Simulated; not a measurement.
# MgTlF3: the cost of one run

Method: reference: DFT, PBEsol, plane waves, PAW.

1 further run of the same task is left out (for a known fault of the program).

### Step 1. Starting point

The structure is cubic, space group Pm-3m (No. 221). The conventional cell has a = 4.080 Å, b = 4.080 Å, c = 4.080 Å, α = 90.00°, β = 90.00°, γ = 90.00°. Mg (site symmetry m-3m) is surrounded by 6 F at 2.04 Å. Around Tl (site symmetry m-3m) lie 12 F at 2.88 Å. F (site symmetry 4/mmm) is surrounded by 2 Mg at 2.04 Å and 4 Tl at 2.88 Å.

Structure file:

```
CELL_PARAMETERS angstrom
4.07959 0.00000 0.00000
0.00000 2.88470 2.88470
0.00000 -2.88470 2.88470
ATOMIC_POSITIONS crystal
Mg 0.00000 0.49800 0.49800
Tl 0.50000 0.99799 0.99799
F 0.50000 0.49801 0.49801
F 0.00000 0.99801 0.49801
F 0.00000 0.49801 0.99801
```

### Step 2. Baseline

File input.yaml:

```yaml
crystal:
  lattice:
    - [4.0795896285, 0.0, 0.0]
    - [0.0, 2.8846987573, 2.8846988028]
    - [0.0, -2.8846987573, 2.8846988028]
  atoms:
    - { symbol: Mg, position: [0.0, 0.4979970399, 0.4979970399] }
    - { symbol: Tl, position: [0.5, 0.9979903967, 0.9979903967] }
    - { symbol: F, position: [0.5, 0.498007594, 0.498007594] }
    - { symbol: F, position: [0.0, 0.9980069877, 0.4980073018] }
    - { symbol: F, position: [0.0, 0.4980073018, 0.9980069877] }
kpoints:
  mp_grid: { grid: [4, 4, 4] }
hamiltonian:
  xc: pbesol
scf:
  occupations: { method: fixed }
  n_extra_bands: 5
output:
  forces: true
  stress: true
  eigenvalues: true
```

Run with:

```sh
$ dft run input.yaml --threads 4 --pin off --max-ram 4608MiB --backend cpu --events-out ev --progress --plain --runs-dir out
```

**Question.** How long does this run take on 4 threads of Arm Neoverse N1, shared host, and how much memory does it need?

About 1.8 s, with a peak of 0.37 GiB.
